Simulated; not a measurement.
# Ca2Hg: one candidate structure, part 2 of 2

Where does Ca2Hg go from the start given, cubic Laves (C15) type (Fd-3m, No. 227)?

DFT PBE, scalar-relativistic, plane waves, PAW.

## 4. Second relaxation

Input file input.yaml:

```yaml
crystal:
  lattice:
    - [0.0, 4.808077731, 4.808077731]
    - [4.808077731, 0.0, 4.808077731]
    - [4.808077731, 4.808077731, 0.0]
  atoms:
    - { symbol: Ca, position: [0.625, 0.625, 0.625] }
    - { symbol: Ca, position: [0.125, 0.625, 0.625] }
    - { symbol: Ca, position: [0.625, 0.625, 0.125] }
    - { symbol: Ca, position: [0.625, 0.125, 0.625] }
    - { symbol: Hg, position: [0.0, 0.0, 0.0] }
    - { symbol: Hg, position: [0.25, 0.25, 0.25] }
basis:
  ecutwfc: 420
kpoints:
  mp_grid: { grid: [8, 8, 8] }
hamiltonian:
  xc: pbe
scf:
  occupations: { method: gaussian, width: 0.1 }
output:
  forces: true
  stress: true
  eigenvalues: true
relax:
  adjacent_minimum: "off"
  f_tol: 0.01
  max_steps: 80
  cell: { stress_tol: 0.05 }
```

Run with:

```bash
dft run input.yaml --threads 1 --pin off --max-ram 2560MiB --backend cpu --events-out ev --progress --plain --runs-dir out
```

Log (excerpt; [...] marks lines left out):

```text
Warning: RAYON_NUM_THREADS=1 ignored (pool sized by the plan → 1); use --threads N
[...]
Pseudopotentials: kind: paw
Pseudopotential: Ca, paw, valence charge 10, recommended cutoff 420 eV (normal), Ca.paw
Pseudopotential: Hg, paw, valence charge 20, recommended cutoff 420 eV (normal), Hg.paw
Functional definition: PBE
[...]
Crystal: 6 atoms, lattice volume = 222.303 Å³
Basis set: ecut = 420 eV, 4285 PW (Γ), exchange–correlation on 96×96×96 points (8 copies of the dense FFT grid, shifted against one another)
Bands: 48, of which v1, the nominal top of the filled ones, is band 40 counted from 1 (39 counted from 0)
Symmetry: 48 space group operations
Space group: Fd-3m (ITA 227), of the structure as read, at distance tolerance 6.1e-5 Å
k-points: 29 of 512
[...]
SCF iter   1: F=—  HF=-34893.158474 eV  |F-HF|=—  |Δ(HF+E_count)|=         —  Δρ=4.37e-3  dr2=2.21e-1  ethr=1.77e-3  ⟨swp⟩=9.6  Hψ=5966  notcnv=0
[...]
--- Stress (GPa, compression-positive) ---
       -0.019478       0.000000       0.000000
       -0.000000      -0.019478      -0.000000
       -0.000000      -0.000000      -0.019478
  P = ⅓ Tr σ = -0.0195 GPa (-0.195 kbar)
--- Band table (eV; the first three rows and the last of 29) ---
[...]
--- Relaxed structure (1 steps of the walk, 1 accepted, 1 SCFs on fresh bases) ---
  F+E_penalty+E_count = -34893.12093451 eV   max|allowed force component| = 4.240e-18 eV/Å   (the final SCF, on the basis selected at the relaxed cell)
  cell:  # Å, volume = 222.3025 Å³
    - [0.0, 4.808077731, 4.808077731]
    - [4.808077731, 0.0, 4.808077731]
    - [4.808077731, 4.808077731, 0.0]
  atoms:
    - { symbol: Ca, position: [0.6250000000000001, 0.6250000000000001, 0.6250000000000001] }
    - { symbol: Ca, position: [0.125, 0.6250000000000001, 0.6250000000000002] }
    - { symbol: Ca, position: [0.6250000000000001, 0.6250000000000001, 0.125] }
    - { symbol: Ca, position: [0.6250000000000001, 0.125, 0.6250000000000002] }
    - { symbol: Hg, position: [0.0, 0.0, 0.0] }
    - { symbol: Hg, position: [0.25, 0.25, 0.25] }
```

Wall time 45 s (1 thread of Arm Neoverse V1, shared host); peak memory 0.56 GiB.

Step by step:

| step | energy from step 1 (eV/cell) | largest force component (eV/Å) | pressure (GPa) | volume (Å³) |
| --- | --- | --- | --- | --- |
| 1 | 0.0000 | 0.0000 | -0.02 | 222.30 |
| 2 | 0.0000 | 0.0000 | -0.02 | 222.30 |

Step 1 is the start. Step 2 repeats the geometry before it on a plane-wave basis chosen anew for that cell, so its energy need not be comparable with the rows above.

Lengths and angles in the start's conventional setting:

|  | before | after | change |
| --- | --- | --- | --- |
| a (Å) | 9.616 | 9.616 | 0.0 % |
| b (Å) | 9.616 | 9.616 | 0.0 % |
| c (Å) | 9.616 | 9.616 | 0.0 % |
| volume (Å³/atom) | 37.05 | 37.05 | 0.0 % |
| shortest distance (Å) | 3.400 | 3.400 | 0.0 % |
| space group (0.01 Å) | Fd-3m | Fd-3m | same |

Forces and stress were held to the start's 48 operations: a distortion of lower symmetry was not tested.

## 5. Results

What follows sums up all 2 parts. Changes of volume or cell count from the first structure of part 1.

Formation energies count from the elements, computed with the same settings in runs not shown here.

```
                          quantity                                                                      value
               cell (conventional)  a = 9.616 Å, b = 9.616 Å, c = 9.616 Å, α = 90.00°, β = 90.00°, γ = 90.00°
                       space group                                                            Fd-3m (No. 227)
                            volume                                                              37.05 Å³/atom
                   gap on the mesh                                                               none (metal)
formation energy from the elements                                                             +0.205 eV/atom
```

**Reading.** The space group stayed Fd-3m, and from the first guess the volume went from 31.64 to 37.05 Å³/atom. The formation energy of +0.20 eV/atom is positive, so the elements lie lower than this structure; another structure of the compound can lie lower. The runs treat Hg without spin-orbit coupling.
